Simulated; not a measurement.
# Ir: one candidate structure, part 2 of 3

Where does Ir go from the start given, diamond type (Fd-3m, No. 227)?

DFT r2SCAN, scalar-relativistic, plane waves, PAW. Earlier steps stand in the parts before.

## Step 3: Coarse relaxation

Contents of input.yaml:

```yaml
crystal:
  lattice:
    - [0.0, 2.5380291931, 2.5380291931]
    - [2.5380291931, 0.0, 2.5380291931]
    - [2.5380291931, 2.5380291931, 0.0]
  atoms:
    - { symbol: Ir, position: [0.5, 0.5, 0.5] }
    - { symbol: Ir, position: [0.75, 0.75, 0.75] }
basis:
  ecutwfc: 500
kpoints:
  mp_grid: { grid: [6, 6, 6] }
hamiltonian:
  xc: r2scan
scf:
  occupations: { method: gaussian, width: 0.1 }
  lower_state_search: "off"
output:
  forces: true
  stress: true
  eigenvalues: true
relax:
  adjacent_minimum: "off"
  f_tol: 0.04
  max_steps: 70
  cell: { stress_tol: 0.4 }
```

Standard output:

```text
Warning: RAYON_NUM_THREADS=1 ignored (pool sized by the plan → 1); use --threads N
Engine: dft, aarch64-unknown-linux-gnu
Pseudopotentials: kind: paw
Pseudopotential: Ir, paw, valence charge 17, recommended cutoff 500 eV (meta_gga), Ir.paw
Functional definition: r2SCAN
  parameter k0 = 0.174
  parameter k1 = 0.065
  parameter a1 = 4.9479
  exchange = r2scan_x(k0 = k0, k1 = k1, a1 = a1)
  correlation = r2scan_c
Crystal: 2 atoms, lattice volume = 32.698 Å³
Basis set: ecut = 500 eV, 869 PW (Γ), exchange–correlation on 108×108×108 points (64 copies of the dense FFT grid, shifted against one another)
Bands: 21, of which v1, the nominal top of the filled ones, is band 17 counted from 1 (16 counted from 0)
Symmetry: 48 space group operations
Space group: Fd-3m (ITA 227), of the structure as read, at distance tolerance 3.2e-5 Å
k-points: 16 of 216
Non-local potential: Ir, projectors of the file, l = 0: 3, l = 1: 2, l = 2: 2, l = 3: 1
PAW form: soft (Blöchl's): semilocal exchange-correlation on the pseudo side does not see the compensation charge
PAW frozen core: Ir, regenerated for the run's functional (the file was generated under x = pbe(κ = 0.804, μ = 0.2195149727645171), c = pbe(β = 0.06672455060314922))
PAW one-centre angular grid: Ir, 590 points (default); XC on 160 Gauss nodes
Initial density: superposition of atomic densities (neutral atoms: chi_scale 0, normalization atom), corrected by the library's trained network
Initial wavefunctions: pseudopotential atomic-orbital guess
Functional: x = r2scan, c = r2scan; τ floored in thin density (d = 2e-4 eV/Å³)
SCF iter   1: F=-23893.136137 eV  HF=-23893.190536 eV  |F-HF|=5.44e-2  |Δ(HF+E_count)|=         —  Δρ=1.98e-2  dr2=1.49e-1  dr2_τ=2.16e-1  ethr=1.77e-3  ⟨swp⟩=5.2  Hψ=1549  notcnv=0
preconditioner: auto → Kerker (q_TF=auto, 2.746 Å⁻¹)  [metal: Δε(μ)=0.119 eV  Ē_g=9.074 eV  σ=0.100 eV  W_gap=0.49  n_scr=14 (ndim 8)  ℏωp=27.6 eV  f_vac=0.000  D(μ)=1.75/eV (n_scr^D=14)]
SCF iter   2: F=-23893.177789 eV  HF=-23893.200704 eV  |F-HF|=2.29e-2  |Δ(HF+E_count)|=   1.02e-2  Δρ=1.05e-2  dr2=4.67e-2  dr2_τ=2.99e-3  ethr=4.39e-4  ⟨swp⟩=2.0  Hψ=590  notcnv=0  defer=2
preconditioner: auto → none  [insulator: Δε(μ)=0.131 eV  Ē_g=9.051 eV  σ=0.100 eV  W_gap=0.53  n_scr=14 (ndim 8)  ℏωp=27.6 eV  f_vac=0.000  D(μ)=1.57/eV (n_scr^D=14)  ε∞_Penn≈10.3]
SCF iter   3: F=-23893.194603 eV  HF=-23893.194422 eV  |F-HF|=1.81e-4  |Δ(HF+E_count)|=   6.28e-3  Δρ=1.16e-3  dr2=2.29e-4  dr2_τ=1.26e-4  ethr=1.37e-4  ⟨swp⟩=2.0  Hψ=602  notcnv=0  defer=2
SCF iter   4: F=-23893.194668 eV  HF=-23893.194666 eV  |F-HF|=1.84e-6  |Δ(HF+E_count)|=   2.44e-4  Δρ=1.69e-4  dr2=5.02e-6  dr2_τ=3.47e-6  ethr=6.72e-7  ⟨swp⟩=2.6  Hψ=644  notcnv=0  defer=2
SCF iter   5: F=-23893.194670 eV  HF=-23893.194670 eV  |F-HF|=7.84e-9  |Δ(HF+E_count)|=   4.18e-6  Δρ=1.65e-5  dr2=4.61e-8  dr2_τ=1.76e-8  ethr=1.48e-8  ⟨swp⟩=2.0  Hψ=567  notcnv=0  defer=2
SCF iter   6: F=-23893.194670 eV  HF=-23893.194670 eV  |F-HF|=5.46e-11  |Δ(HF+E_count)|=   2.82e-8  Δρ=1.83e-6  dr2=6.58e-10  dr2_τ=1.40e-10  ethr=1.36e-10  ⟨swp⟩=2.6  Hψ=1196  notcnv=0
SCF 1 converged in 6 iterations: F = -23893.194670 eV  dr2 = 6.58e-10
relax step   1: F+E_penalty+E_count = -23893.19466996 eV  Δ(F+E_penalty+E_count) = +0.000e0 eV  max|allowed force component| = 6.939e-18 eV/Å  Δτ_max = 0.0000 Å  P = +95.273 GPa  Ω = 32.698 Å³  (6 SCF iters, dr2 threshold 1.00e-7 eV, accepted)
Crystal: 2 atoms, lattice volume = 37.717 Å³
Basis set: ecut = 500 eV, 941 PW (Γ), exchange–correlation on 108×108×108 points (64 copies of the dense FFT grid, shifted against one another)
Initial density: handed on by an earlier stage of this run
Initial wavefunctions: those handed on with the density
iter 1 solved again at ethr=4.06e-5 eV; its pass at ethr=3.10e-3 eV (dr2=1.38e-2 eV) is discarded
SCF iter   1: F=-23895.006096 eV  HF=-23893.776920 eV  |F-HF|=1.23e0  |Δ(HF+E_count)|=         —  Δρ=8.69e-3  dr2=1.45e-2  dr2_τ=1.78e0  ethr=4.06e-5  ⟨swp⟩=2.1  Hψ=2126  notcnv=0
preconditioner: auto → none  [insulator: Δε(μ)=0.254 eV  Ē_g=7.668 eV  σ=0.100 eV  W_gap=0.61  n_scr=14 (ndim 8)  ℏωp=25.7 eV  f_vac=0.008  D(μ)=2.62/eV (n_scr^D=26)  ε∞_Penn≈12.2]
SCF iter   2: F=-23895.017465 eV  HF=-23895.040264 eV  |F-HF|=2.28e-2  |Δ(HF+E_count)|=    1.26e0  Δρ=8.40e-3  dr2=3.26e-2  dr2_τ=4.78e-3  ethr=4.06e-5  ⟨swp⟩=2.1  Hψ=739  notcnv=0
SCF iter   3: F=-23895.032155 eV  HF=-23895.031698 eV  |F-HF|=4.57e-4  |Δ(HF+E_count)|=   8.57e-3  Δρ=2.06e-3  dr2=5.81e-4  dr2_τ=1.02e-3  ethr=4.06e-5  ⟨swp⟩=2.0  Hψ=724  notcnv=0
SCF iter   4: F=-23895.032234 eV  HF=-23895.032362 eV  |F-HF|=1.29e-4  |Δ(HF+E_count)|=   6.65e-4  Δρ=1.17e-3  dr2=3.50e-4  dr2_τ=3.42e-5  ethr=1.71e-6  ⟨swp⟩=1.2  Hψ=449  notcnv=0
SCF iter   5: F=-23895.032325 eV  HF=-23895.032407 eV  |F-HF|=8.19e-5  |Δ(HF+E_count)|=   4.47e-5  Δρ=5.40e-4  dr2=1.13e-4  dr2_τ=9.91e-6  ethr=1.03e-6  ⟨swp⟩=2.0  Hψ=543  notcnv=0
SCF iter   6: F=-23895.032375 eV  HF=-23895.032380 eV  |F-HF|=4.46e-6  |Δ(HF+E_count)|=   2.68e-5  Δρ=1.32e-4  dr2=6.14e-6  dr2_τ=5.98e-7  ethr=3.31e-7  ⟨swp⟩=2.0  Hψ=472  notcnv=0
SCF iter   7: F=-23895.032378 eV  HF=-23895.032379 eV  |F-HF|=9.41e-7  |Δ(HF+E_count)|=   1.34e-6  Δρ=5.95e-5  dr2=1.28e-6  dr2_τ=1.57e-7  ethr=1.81e-8  ⟨swp⟩=2.2  Hψ=560  notcnv=0
SCF iter   8: F=-23895.032378 eV  HF=-23895.032378 eV  |F-HF|=6.84e-8  |Δ(HF+E_count)|=   3.32e-7  Δρ=1.61e-5  dr2=9.32e-8  dr2_τ=1.13e-8  ethr=5.88e-10  ⟨swp⟩=2.9  Hψ=1284  notcnv=0
SCF 2 converged in 8 iterations: F = -23895.032378 eV  dr2 = 9.32e-8
relax step   2: F+E_penalty+E_count = -23895.03237818 eV  Δ(F+E_penalty+E_count) = -1.838e0 eV  max|allowed force component| = 6.476e-17 eV/Å  Δτ_max = 0.0000 Å  P = +30.024 GPa  Ω = 37.717 Å³  energy of the carried Pulay correction = -3.624e-3 eV  (8 SCF iters, dr2 threshold 2.00e-7 eV, accepted)
Crystal: 2 atoms, lattice volume = 40.576 Å³
Basis set: ecut = 500 eV, 965 PW (Γ), exchange–correlation on 108×108×108 points (64 copies of the dense FFT grid, shifted against one another)
iter 1 solved again at ethr=1.58e-5 eV; its pass at ethr=3.10e-3 eV (dr2=5.38e-3 eV) is discarded
SCF iter   1: F=-23895.356575 eV  HF=-23895.031249 eV  |F-HF|=3.25e-1  |Δ(HF+E_count)|=         —  Δρ=5.21e-3  dr2=5.62e-3  dr2_τ=4.08e-1  ethr=1.58e-5  ⟨swp⟩=1.1  Hψ=2022  notcnv=0
preconditioner: auto → LDOS  [insulator: Δε(μ)=0.124 eV  Ē_g=7.153 eV  σ=0.100 eV  W_gap=0.60  n_scr=14 (ndim 8)  ℏωp=24.7 eV  f_vac=0.011  D(μ)=2.11/eV (n_scr^D=14)  ε∞_Penn≈13.0  β→1.0]
SCF iter   2: F=-23895.358486 eV  HF=-23895.371549 eV  |F-HF|=1.31e-2  |Δ(HF+E_count)|=   3.40e-1  Δρ=6.17e-3  dr2=1.64e-2  dr2_τ=3.03e-3  ethr=1.58e-5  ⟨swp⟩=2.1  Hψ=752  notcnv=0  recentre
preconditioner: auto → none  [insulator: Δε(μ)=0.213 eV  Ē_g=7.221 eV  σ=0.100 eV  W_gap=0.59  n_scr=14 (ndim 8)  ℏωp=24.7 eV  f_vac=0.006  D(μ)=2.68/eV (n_scr^D=26)  ε∞_Penn≈12.7  β→0.5]
SCF iter   3: F=-23895.365870 eV  HF=-23895.366841 eV  |F-HF|=9.71e-4  |Δ(HF+E_count)|=   4.71e-3  Δρ=2.08e-3  dr2=1.89e-3  dr2_τ=2.09e-4  ethr=1.58e-5  ⟨swp⟩=2.3  Hψ=691  notcnv=0
SCF iter   4: F=-23895.366591 eV  HF=-23895.366454 eV  |F-HF|=1.37e-4  |Δ(HF+E_count)|=   3.87e-4  Δρ=1.58e-3  dr2=4.50e-4  dr2_τ=1.06e-4  ethr=5.55e-6  ⟨swp⟩=2.6  Hψ=610  notcnv=0
SCF iter   5: F=-23895.366239 eV  HF=-23895.366882 eV  |F-HF|=6.42e-4  |Δ(HF+E_count)|=   4.28e-4  Δρ=1.72e-3  dr2=1.03e-3  dr2_τ=9.44e-5  ethr=1.32e-6  ⟨swp⟩=2.0  Hψ=537  notcnv=0
SCF iter   6: F=-23895.366648 eV  HF=-23895.366707 eV  |F-HF|=5.92e-5  |Δ(HF+E_count)|=   1.75e-4  Δρ=4.85e-4  dr2=8.93e-5  dr2_τ=3.81e-6  ethr=1.32e-6  ⟨swp⟩=2.3  Hψ=581  notcnv=0
SCF iter   7: F=-23895.366684 eV  HF=-23895.366688 eV  |F-HF|=4.21e-6  |Δ(HF+E_count)|=   1.84e-5  Δρ=1.12e-4  dr2=5.60e-6  dr2_τ=1.21e-6  ethr=2.63e-7  ⟨swp⟩=2.4  Hψ=573  notcnv=0
SCF iter   8: F=-23895.366686 eV  HF=-23895.366687 eV  |F-HF|=8.81e-7  |Δ(HF+E_count)|=   1.17e-6  Δρ=5.22e-5  dr2=1.20e-6  dr2_τ=7.17e-8  ethr=1.65e-8  ⟨swp⟩=2.0  Hψ=473  notcnv=0
SCF iter   9: F=-23895.366687 eV  HF=-23895.366687 eV  |F-HF|=2.71e-8  |Δ(HF+E_count)|=   3.06e-7  Δρ=9.12e-6  dr2=3.69e-8  dr2_τ=1.72e-9  ethr=5.88e-10  ⟨swp⟩=3.0  Hψ=1264  notcnv=0
SCF 3 converged in 9 iterations: F = -23895.366687 eV  dr2 = 3.69e-8
relax step   3: F+E_penalty+E_count = -23895.36668677 eV  Δ(F+E_penalty+E_count) = -3.343e-1 eV  max|allowed force component| = 8.674e-17 eV/Å  Δτ_max = 0.0000 Å  P = +9.024 GPa  Ω = 40.576 Å³  energy of the carried Pulay correction = -5.469e-3 eV  (9 SCF iters, dr2 threshold 2.00e-7 eV, accepted)
Crystal: 2 atoms, lattice volume = 41.942 Å³
Basis set: ecut = 500 eV, 1067 PW (Γ), exchange–correlation on 108×108×108 points (64 copies of the dense FFT grid, shifted against one another)
iter 1 solved again at ethr=2.82e-6 eV; its pass at ethr=3.10e-3 eV (dr2=9.59e-4 eV) is discarded
SCF iter   1: F=-23895.407949 eV  HF=-23895.341488 eV  |F-HF|=6.65e-2  |Δ(HF+E_count)|=         —  Δρ=2.25e-3  dr2=1.13e-3  dr2_τ=7.96e-2  ethr=2.82e-6  ⟨swp⟩=2.1  Hψ=2078  notcnv=0
preconditioner: auto → LDOS  [insulator: Δε(μ)=0.138 eV  Ē_g=6.933 eV  σ=0.100 eV  W_gap=0.66  n_scr=14 (ndim 8)  ℏωp=24.3 eV  f_vac=0.012  D(μ)=2.04/eV (n_scr^D=14)  ε∞_Penn≈13.3  β→1.0]
SCF iter   2: F=-23895.408511 eV  HF=-23895.410802 eV  |F-HF|=2.29e-3  |Δ(HF+E_count)|=   6.93e-2  Δρ=2.53e-3  dr2=2.89e-3  dr2_τ=5.45e-4  ethr=2.82e-6  ⟨swp⟩=2.2  Hψ=690  notcnv=0  recentre
SCF iter   3: F=-23895.409782 eV  HF=-23895.410027 eV  |F-HF|=2.44e-4  |Δ(HF+E_count)|=   7.76e-4  Δρ=8.71e-4  dr2=4.35e-4  dr2_τ=4.10e-5  ethr=2.82e-6  ⟨swp⟩=2.1  Hψ=633  notcnv=0
SCF iter   4: F=-23895.409952 eV  HF=-23895.409913 eV  |F-HF|=3.87e-5  |Δ(HF+E_count)|=   1.13e-4  Δρ=5.43e-4  dr2=4.80e-5  dr2_τ=1.58e-5  ethr=1.28e-6  ⟨swp⟩=2.0  Hψ=543  notcnv=0
SCF iter   5: F=-23895.409886 eV  HF=-23895.410004 eV  |F-HF|=1.18e-4  |Δ(HF+E_count)|=   9.10e-5  Δρ=7.10e-4  dr2=1.85e-4  dr2_τ=2.17e-5  ethr=1.41e-7  ⟨swp⟩=2.1  Hψ=568  notcnv=0  recentre
SCF iter   6: F=-23895.409964 eV  HF=-23895.409971 eV  |F-HF|=6.84e-6  |Δ(HF+E_count)|=   3.38e-5  Δρ=1.45e-4  dr2=1.07e-5  dr2_τ=1.59e-6  ethr=1.41e-7  ⟨swp⟩=2.0  Hψ=607  notcnv=0
SCF iter   7: F=-23895.409969 eV  HF=-23895.409969 eV  |F-HF|=2.86e-8  |Δ(HF+E_count)|=   1.90e-6  Δρ=2.34e-5  dr2=1.39e-7  dr2_τ=5.71e-8  ethr=5.88e-10  ⟨swp⟩=4.0  Hψ=1655  notcnv=0
SCF 4 converged in 7 iterations: F = -23895.409969 eV  dr2 = 1.39e-7
relax step   4: F+E_penalty+E_count = -23895.40996874 eV  Δ(F+E_penalty+E_count) = -4.328e-2 eV  max|allowed force component| = 9.021e-17 eV/Å  Δτ_max = 0.0000 Å  P = +1.560 GPa  Ω = 41.942 Å³  energy of the carried Pulay correction = -6.301e-3 eV  (7 SCF iters, dr2 threshold 2.00e-7 eV, accepted)
Crystal: 2 atoms, lattice volume = 42.262 Å³
iter 1 solved again at ethr=1.02e-7 eV; its pass at ethr=3.10e-3 eV (dr2=3.47e-5 eV) is discarded
SCF iter   1: F=-23895.411228 eV  HF=-23895.407767 eV  |F-HF|=3.46e-3  |Δ(HF+E_count)|=         —  Δρ=5.20e-4  dr2=5.99e-5  dr2_τ=4.10e-3  ethr=1.02e-7  ⟨swp⟩=3.3  Hψ=2016  notcnv=0
preconditioner: auto → LDOS  [insulator: Δε(μ)=0.132 eV  Ē_g=6.893 eV  σ=0.100 eV  W_gap=0.64  n_scr=14 (ndim 8)  ℏωp=24.2 eV  f_vac=0.011  D(μ)=2.08/eV (n_scr^D=14)  ε∞_Penn≈13.4  β→1.0]
SCF iter   2: F=-23895.411263 eV  HF=-23895.411369 eV  |F-HF|=1.06e-4  |Δ(HF+E_count)|=   3.60e-3  Δρ=5.43e-4  dr2=1.35e-4  dr2_τ=2.56e-5  ethr=1.02e-7  ⟨swp⟩=2.8  Hψ=642  notcnv=0
SCF iter   3: F=-23895.411322 eV  HF=-23895.411334 eV  |F-HF|=1.27e-5  |Δ(HF+E_count)|=   3.45e-5  Δρ=1.83e-4  dr2=1.97e-5  dr2_τ=1.10e-6  ethr=1.02e-7  ⟨swp⟩=2.0  Hψ=559  notcnv=0
SCF iter   4: F=-23895.411328 eV  HF=-23895.411331 eV  |F-HF|=3.19e-6  |Δ(HF+E_count)|=   3.23e-6  Δρ=1.15e-4  dr2=5.18e-6  dr2_τ=8.46e-7  ethr=5.79e-8  ⟨swp⟩=2.7  Hψ=560  notcnv=0
SCF iter   5: F=-23895.411330 eV  HF=-23895.411331 eV  |F-HF|=3.56e-7  |Δ(HF+E_count)|=   6.67e-7  Δρ=3.87e-5  dr2=5.73e-7  dr2_τ=3.52e-8  ethr=1.52e-8  ⟨swp⟩=2.2  Hψ=468  notcnv=0
SCF iter   6: F=-23895.411330 eV  HF=-23895.411330 eV  |F-HF|=8.80e-9  |Δ(HF+E_count)|=   9.10e-8  Δρ=5.72e-6  dr2=1.39e-8  dr2_τ=6.81e-10  ethr=5.88e-10  ⟨swp⟩=4.1  Hψ=1108  notcnv=0
SCF 5 converged in 6 iterations: F = -23895.411330 eV  dr2 = 1.39e-8
relax step   5: F+E_penalty+E_count = -23895.41133046 eV  Δ(F+E_penalty+E_count) = -1.362e-3 eV  max|allowed force component| = 8.674e-17 eV/Å  Δτ_max = 0.0000 Å  P = +0.004 GPa  Ω = 42.262 Å³  energy of the carried Pulay correction = -6.492e-3 eV  (6 SCF iters, dr2 threshold 2.00e-7 eV, accepted)
Basis set: ecut = 500 eV, 1067 PW (Γ), exchange–correlation on 120×120×120 points (64 copies of the dense FFT grid, shifted against one another)
Initial wavefunctions: pseudopotential atomic-orbital guess (no wavefunctions were taken with the density)
iter 1 solved again at ethr=3.19e-7 eV; its pass at ethr=3.10e-3 eV (dr2=1.08e-4 eV) is discarded
SCF iter   1: F=-23895.419359 eV  HF=-23895.418414 eV  |F-HF|=9.44e-4  |Δ(HF+E_count)|=         —  Δρ=1.14e-3  dr2=6.35e-5  dr2_τ=6.11e-4  ethr=3.19e-7  ⟨swp⟩=3.0  Hψ=2392  notcnv=0
preconditioner: auto → LDOS  [insulator: Δε(μ)=0.128 eV  Ē_g=6.897 eV  σ=0.100 eV  W_gap=0.62  n_scr=14 (ndim 8)  ℏωp=24.2 eV  f_vac=0.011  D(μ)=2.11/eV (n_scr^D=14)  ε∞_Penn≈13.3  β→1.0]
SCF iter   2: F=-23895.419367 eV  HF=-23895.419369 eV  |F-HF|=2.48e-6  |Δ(HF+E_count)|=   9.55e-4  Δρ=1.21e-4  dr2=3.50e-6  dr2_τ=2.17e-6  ethr=1.87e-7  ⟨swp⟩=2.0  Hψ=672  notcnv=0
SCF iter   3: F=-23895.419362 eV  HF=-23895.419362 eV  |F-HF|=4.72e-7  |Δ(HF+E_count)|=   7.04e-6  Δρ=4.44e-5  dr2=7.18e-7  dr2_τ=3.13e-7  ethr=1.03e-8  ⟨swp⟩=2.0  Hψ=607  notcnv=0
SCF iter   4: F=-23895.419362 eV  HF=-23895.419362 eV  |F-HF|=3.27e-11  |Δ(HF+E_count)|=   1.23e-7  Δρ=5.80e-6  dr2=1.05e-8  dr2_τ=1.41e-9  ethr=2.11e-9  ⟨swp⟩=2.1  Hψ=503  notcnv=0
SCF iter   5: F=-23895.419362 eV  HF=-23895.419362 eV  |F-HF|=7.64e-11  |Δ(HF+E_count)|=   4.08e-9  Δρ=8.53e-7  dr2=2.55e-10  dr2_τ=3.09e-11  ethr=3.76e-12  ⟨swp⟩=5.0  Hψ=1267  notcnv=0
SCF 6 converged in 5 iterations: F = -23895.419362 eV  dr2 = 2.55e-10
relax step   6: F+E_penalty+E_count = -23895.41936205 eV  Δ(F+E_penalty+E_count) = -8.032e-3 eV  max|allowed force component| = 8.789e-17 eV/Å  Δτ_max = 0.0000 Å  P = +0.009 GPa  Ω = 42.262 Å³  stress off target by 9.26e-3 GPa  SCF on the basis re-selected at this cell (its energy is not comparable with the rows above)  (5 SCF iters)
basis re-selected at this cell: Δ(F+E_penalty+E_count) = -8.032e-3 eV, ΔP = +0.005 GPa vs the last step (what re-selecting the basis moved, of the pressure what is left beyond the Pulay correction that the steps carried, after the strain that the cell walked since its last selection, with what the two solves' SCF thresholds leave and, on support functions, any second-order correction that the steps lacked; it is no measure of the basis error at this ecutwfc). The dense FFT grid was sized anew with the basis: this SCF ran on 30×30×30 points, the steps before it on 27×27×27, so part of this shift can come from that change (see relax.cell in the input reference). This SCF's stress stands 9.26e-3 GPa from its target on what of the cell is left free (relax.cell.stress_tol is 4.00e-1 GPa) and its largest allowed force component is 8.79e-17 eV/Å (relax.f_tol is 4.00e-2 eV/Å): within both
SCF converged after 5 iterations
Free energy (F): -23895.419362 eV
Harris-Foulkes:  -23895.419362 eV  (|F-HF|=7.64e-11)
Internal energy: -23895.408808 eV  (E = F + TS)
E sigma→0 (E₀):  -23895.414085 eV
Entropy (-TS):   -0.010554 eV (-5.277 meV/atom)
Fermi energy:    15.629501 eV
--- Per-component energies (eV) ---
  E_band       = -536.313468
  E_kinetic    = 1240.723868
  E_local      = -3623.473042  (includes V_loc(G=0)·N_el)
  E_nonlocal   = 151.521325
  E_hartree    = 1397.916143
  E_xc         = -507.013738
  E_vxc        = -661.388340  (∫ρ·V_xc dr)
  E_paw        = -18500.214979  (= ΣΔE_a)
  E_vpaw       = -480.788778  (= ΣTr[D̂ρ^β])
  E_aug_tail   = -0.000030  (compensation charges beyond the density's cutoff)
  E_vtau       = 41.258269  (kinetic-family band-sum trace: ∫τ·v_τ [+ j·A + Jᵃ·Aᵃ] dr)
  E_ewald      = -4054.234567
  E_core_change = -0.633787  (= ΣΔE_core)
  E_smearing   = -0.010554  (= −TS)
  E_closure    = 0.000000  (closes the sum)
  Σ components = -23895.419362   (vs F -23895.419362, Δ=0.00e0)
--- Forces (eV/Å), atoms counted from 1 ---
  atom   1  Ir     0.00000000    -0.00000000    -0.00000000
  atom   2  Ir     0.00000000     0.00000000     0.00000000
  max |Σ_I F_I| component: 9.25e-18 eV/Å
--- Stress (GPa, compression-positive) ---
        0.009260       0.000000      -0.000000
        0.000000       0.009260       0.000000
       -0.000000       0.000000       0.009260
  P = ⅓ Tr σ = 0.0093 GPa (0.093 kbar)
--- Band table (eV; the first three rows and the last of 16) ---
  k-point 0: bands = ["-79.4428", "-79.1922", "-35.9774", "-35.9774", "-35.9774", "-35.2104", "-35.2104", "-35.2104", "7.2147", "10.1640", "10.1640", "10.6513", "10.6513", "10.6513", "13.8130", "13.8130", "13.8130", "16.4505", "16.4505", "26.9926", "27.2032"]
  k-point 1: bands = ["-79.4305", "-79.2046", "-35.9981", "-35.9981", "-35.9700", "-35.2199", "-35.1888", "-35.1888", "7.7046", "9.9807", "9.9807", "10.6005", "10.9921", "10.9921", "13.4426", "13.7675", "13.7675", "16.4193", "16.4193", "24.1764", "26.4957"]
  k-point 2: bands = ["-79.4006", "-79.2348", "-36.0365", "-36.0365", "-35.9555", "-35.2386", "-35.1487", "-35.1487", "8.8350", "10.0500", "10.0500", "10.4891", "11.0117", "11.0117", "13.1057", "14.0685", "14.0685", "16.2096", "16.2096", "19.6850", "25.5583"]
  k-point 15: bands = ["-79.3179", "-79.3179", "-36.1330", "-36.1330", "-35.5996", "-35.5996", "-35.0500", "-35.0500", "9.5146", "9.5146", "10.5824", "10.5824", "12.0101", "12.0101", "12.6720", "12.6720", "16.6145", "16.6145", "17.5173", "17.5173", "18.9525"]
--- Relaxed structure (5 steps of the walk, 5 accepted, 1 SCFs on fresh bases) ---
  F+E_penalty+E_count = -23895.41936205 eV   max|allowed force component| = 8.789e-17 eV/Å   (the final SCF, on the basis selected at the relaxed cell)
  cell:  # Å, volume = 42.2624 Å³
    - [1.458550233331613e-33, 2.764658341255464, 2.764658341255464]
    - [2.764658341255464, 1.1846740087329739e-33, 2.764658341255464]
    - [2.764658341255464, 2.764658341255464, -1.8789184371302486e-33]
  atoms:
    - { symbol: Ir, position: [0.5, 0.5, 0.5] }
    - { symbol: Ir, position: [0.75, 0.75, 0.75] }
```

Run time: 14 s. Hardware: 1 thread of an Arm CPU, shared host; peak memory 0.41 GiB.

Step by step:

| step | E - E(step 1) (eV/cell) | largest force component (eV/Å) | pressure (GPa) | volume (Å³) |
| --- | --- | --- | --- | --- |
| 1 | 0.0000 | 0.0000 | 95.27 | 32.70 |
| 2 | -1.8377 | 0.0000 | 30.02 | 37.72 |
| 3 | -2.1720 | 0.0000 | 9.02 | 40.58 |
| 4 | -2.2153 | 0.0000 | 1.56 | 41.94 |
| 5 | -2.2167 | 0.0000 | 0.00 | 42.26 |
| 6 | -2.2247 | 0.0000 | 0.01 | 42.26 |

Step 1 is the start. Step 6 repeats the geometry before it on a plane-wave basis chosen anew for that cell, so its energy need not be comparable with the rows above.

Lengths and angles in the start's conventional setting:

|  | before | after | change |
| --- | --- | --- | --- |
| a (Å) | 5.076 | 5.529 | +8.9 % |
| b (Å) | 5.076 | 5.529 | +8.9 % |
| c (Å) | 5.076 | 5.529 | +8.9 % |
| volume (Å³/atom) | 16.35 | 21.13 | +29.3 % |
| shortest distance (Å) | 2.198 | 2.394 | +8.9 % |
| space group (0.01 Å) | Fd-3m | Fd-3m | same |

The run keeps the 48 symmetry operations of the start, so it could not have lowered the symmetry.

[end of part 2 of 3]
